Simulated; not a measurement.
# TlAuCl3: one candidate structure

Where does TlAuCl3 go from the start given, hexagonal perovskite (2H) type (P6_3/mmc, No. 194)?

Computed with an electronic-structure code (DFT PBE, scalar-relativistic, plane waves, PAW, unless a step's input says otherwise).

2 further runs of the same task are left out: 2 set aside as unsound or not needed. Runs told in other sessions of the task aren't counted.

### Step 1. The starting structure

The structure is hexagonal, space group P6_3/mmc (No. 194). Conventional cell: a = 7.006 Å, b = 7.006 Å, c = 5.986 Å, α = 90.00°, β = 90.00°, γ = 120.00°. Tl (site symmetry -6m2) is surrounded by 12 Cl at 3.51 to 3.76 Å. Around Au (site symmetry -3m) lie 6 Cl at 2.32 Å. Cl (site symmetry mm2) is surrounded by 2 Au at 2.32 Å.

As a file:

```cif
data_structure
_symmetry_space_group_name_H-M 'P6_3/mmc'
_symmetry_Int_Tables_number 194
_cell_length_a 7.0063
_cell_length_b 7.0063
_cell_length_c 5.9859
_cell_angle_alpha 90.000
_cell_angle_beta 90.000
_cell_angle_gamma 120.000
_cell_volume 254.47
loop_
_atom_site_label
_atom_site_type_symbol
_atom_site_symmetry_multiplicity
_atom_site_Wyckoff_symbol
_atom_site_fract_x
_atom_site_fract_y
_atom_site_fract_z
_atom_site_occupancy
Tl1 Tl 2 d 0.33333 0.66667 0.75000 1
Au1 Au 2 a 0.00000 0.00000 0.50000 1
Cl1 Cl 6 h 0.14600 0.29200 0.25000 1
```

### Step 2. Probe: one point at the start

Contents of input.yaml:

```yaml
crystal:
  lattice:
    - [7.006324058, 0.0, 0.0]
    - [-3.503162029, 6.0676546214, 0.0]
    - [0.0, 0.0, 5.9858647814]
  atoms:
    - { symbol: Tl, position: [0.3333333333, 0.6666666667, 0.75] }
    - { symbol: Tl, position: [0.6666666667, 0.3333333333, 0.25] }
    - { symbol: Au, position: [0.0, 0.0, 0.5] }
    - { symbol: Au, position: [0.0, 0.0, 0.0] }
    - { symbol: Cl, position: [0.146, 0.2919999999, 0.25] }
    - { symbol: Cl, position: [0.854, 0.146, 0.75] }
    - { symbol: Cl, position: [0.854, 0.7080000001, 0.75] }
    - { symbol: Cl, position: [0.146, 0.854, 0.25] }
    - { symbol: Cl, position: [0.7080000001, 0.854, 0.25] }
    - { symbol: Cl, position: [0.2919999999, 0.146, 0.75] }
basis:
  ecutwfc: 420
kpoints:
  mp_grid: { grid: [3, 3, 4] }
hamiltonian:
  xc: pbe
scf:
  occupations: { method: gaussian, width: 0.1 }
  lower_state_search: "off"
output:
  forces: true
  stress: true
  eigenvalues: true
```

On the command line:

```
dft run input.yaml --threads 1 --pin off --max-ram 2560MiB --backend cpu --events-out ev --progress --plain --runs-dir out
```

Log, cut to the lines that bear on the results:

```text
[...]
SCF converged after 8 iterations
Free energy (F): -55663.403481 eV
[...]
E sigma→0 (E₀):  -55663.396210 eV
Entropy (-TS):   -0.014542 eV (-1.454 meV/atom)
Fermi energy:    7.369049 eV
[...]
--- Forces (eV/Å), atoms counted from 1 ---
  atom   1  Tl     0.00000000    -0.00000000     0.00000000
  atom   2  Tl     0.00000000     0.00000000     0.00000000
  atom   3  Au     0.00000000     0.00000000     0.00000000
  atom   4  Au     0.00000000     0.00000000    -0.00000000
  atom   5  Cl     0.00000000     5.02217598     0.00000000
  atom   6  Cl    -4.34933198     2.51108799     0.00000000
  atom   7  Cl     0.00000000    -5.02217598     0.00000000
  atom   8  Cl     4.34933198    -2.51108799     0.00000000
[...]
--- Stress (GPa, compression-positive) ---
       16.073903       0.000000       0.000000
        0.000000      16.073903       0.000000
        0.000000       0.000000      21.950341
  P = ⅓ Tr σ = 18.0327 GPa (180.327 kbar)
--- Band table (eV; the first three rows and the last of 9) ---
[...]
```

It took 8.2 s on 1 thread of Arm Neoverse V2, shared host; peak memory 0.52 GiB.

Read-out: pressure 18.0 GPa, largest force 5.02 eV/Å, gap on this mesh none (metal). With stress or forces this large, a rough relaxation on a coarse mesh goes ahead of the careful one.

(Part 1 of 3 ends here.)
